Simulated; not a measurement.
# CH₇ClGe (built from SMILES [CH3][GeH2][Cl].[H][H]): search for a transition state

Wanted: the transition state of a four-centre ligand exchange (form Ge1–H7, Cl2–H6 and break Ge1–Cl2, H6–H7). The guess is relaxed with those distances held, a saddle search follows, and vibrations and two downhill relaxations check it.

Computed with an electronic-structure code, Gaussian basis. Level: PBE0-D4, def2-SVP first, then def2-TZVP.

152 further runs of the same task are left out: 152 set aside as unsound or not needed. Runs told in other sessions of the task aren't counted.

## 1. The starting structure

The guess: 10 atoms, charge 0, spin multiplicity 1.

Atoms are counted from 1 here; the program's logs count them from 0.

Bond lengths: Ge1–Cl2 2.621 Å, Ge1–H3 1.533 Å, Ge1–H4 1.536 Å, Ge1–C5 1.971 Å, Ge1–H7 1.952 Å, Cl2–H6 1.582 Å, C5–H8 1.087 Å, C5–H9 1.085 Å, C5–H10 1.086 Å. Angles: Cl2–Ge1–H3 82.2°, Cl2–Ge1–H4 136.7°, Cl2–Ge1–C5 100.1°, Cl2–Ge1–H7 67.3°, H3–Ge1–H4 101.8°, H3–Ge1–C5 112.6°, H3–Ge1–H7 141.9°, H4–Ge1–C5 117.0°, H4–Ge1–H7 86.7°, C5–Ge1–H7 95.4°, Ge1–Cl2–H6 57.6°, Ge1–C5–H8 109.6°, Ge1–C5–H9 110.7°, Ge1–C5–H10 110.3°, H8–C5–H9 109.0°, H8–C5–H10 108.5°, H9–C5–H10 108.7°.

Coordinates:

```mol
CH7ClGe
  3D, bonds by distance, orders not assigned

 10  9  0  0  0  0  0  0  0  0999 V2000
   -0.3022   -0.7331    0.1718 Ge  0  0
    1.9503   -1.0170   -1.1381 Cl  0  0
   -0.8102   -1.6950   -0.9080 H   0  0
   -0.9393   -1.3209    1.4397 H   0  0
   -0.7064    1.1516   -0.2416 C   0  0
    1.9031   -0.5638    0.3772 H   0  0
    1.2622   -0.3487    1.2735 H   0  0
   -1.6962    1.2238   -0.6844 H   0  0
   -0.6777    1.7570    0.6589 H   0  0
    0.0163    1.5462   -0.9490 H   0  0
  1  2  8  0
  1  3  8  0
  1  4  8  0
  1  5  8  0
  1  7  8  0
  2  6  8  0
  5  8  8  0
  5  9  8  0
  5 10  8  0
M  END
```

Distances that are to change: Ge1–H7 1.95 Å, Cl2–H6 1.58 Å, Ge1–Cl2 2.62 Å, H6–H7 1.12 Å.

## 2. Relaxing the guess with the reacting distances held

The input, hold/in.yaml:

```yaml
crystal:
  periodic: [false, false, false]
  atoms:
    - {symbol: Ge, position_ang: [-0.302200, -0.733100, 0.171800]}
    - {symbol: Cl, position_ang: [1.950300, -1.017000, -1.138100]}
    - {symbol: H, position_ang: [-0.810200, -1.695000, -0.908000]}
    - {symbol: H, position_ang: [-0.939300, -1.320900, 1.439700]}
    - {symbol: C, position_ang: [-0.706400, 1.151600, -0.241600]}
    - {symbol: H, position_ang: [1.903100, -0.563800, 0.377200]}
    - {symbol: H, position_ang: [1.262200, -0.348700, 1.273500]}
    - {symbol: H, position_ang: [-1.696200, 1.223800, -0.684400]}
    - {symbol: H, position_ang: [-0.677700, 1.757000, 0.658900]}
    - {symbol: H, position_ang: [0.016300, 1.546200, -0.949000]}
basis:
  gaussian: {orbitals: def2-SVP}
hamiltonian: {xc: pbe0, dispersion: d4}
relax: {f_tol: 0.04, max_steps: 150, escape_saddle: false, constraints: [{distance: [0, 6]}, {distance: [1, 5]}, {distance: [0, 1]}, {distance: [5, 6]}]}
```

Run with:

```console
> dft run in.yaml --threads 4 --pin off --events-out ev --progress --plain --max-ram 9574MiB
```

Further steps of the session: Force constants to start from; Saddle search in the small basis; Saddle search in triple zeta; Checking the order of the point; Relaxing after a step of 0.30 Å one way along the mode; Relaxing after a step of 0.30 Å the other way along the mode.

**Question.** What will these runs give? Wanted: imaginary mode; barrier from the start side; barrier from the end side; energy of the step; pairs that change; zero-point energy at the saddle.

The runs gave:

```
                       quantity                                                       value
                 imaginary mode                                                   849i cm⁻¹
    barrier from the start side                                                204.6 kJ/mol
      barrier from the end side                                                147.8 kJ/mol
             energy of the step                                                +56.9 kJ/mol
              pairs that change  Ge1–H7 formed, Cl2–H6 formed, Ge1–Cl2 broken, H6–H7 broken
zero-point energy at the saddle                                                    1.826 eV
```

One imaginary mode, 849i cm⁻¹, makes this a first-order saddle. The two relaxations end on the structures that were planned. At PBE0-D4/def2-TZVP the electronic barrier is 204.6 kJ/mol, about 83 kT at 298 K, and the step runs 56.9 kJ/mol uphill. A step off the saddle overshot and began above it in energy, so the link to its end is likely but not proven. Lower complexes than these ends may exist.

Cost: 160 of the runs behind this (inputs of 2 to 10 atoms) took 0.1 s to 1.8 min of wall time each (median 2.2 s), on 4 threads of Arm Neoverse V1. Of these: PBE0-D4/def2-SVP (5 runs, 10 atoms), 1.1 to 64 s each; PBE0-D4/def2-TZVP relaxation (4 runs, 2 to 8 atoms), 0.2 to 8 s each; PBE0-D4/def2-TZVP vibrational analysis (7 runs, 2 to 10 atoms), 0.25 s to 1.7 min each; PBE0-D4/def2-TZVP (2 runs, 10 atoms), 81 to 96 s each. The times give a sense of scale, and aren't a controlled comparison. The hosts were shared, so the times are rough. The program was a development build.
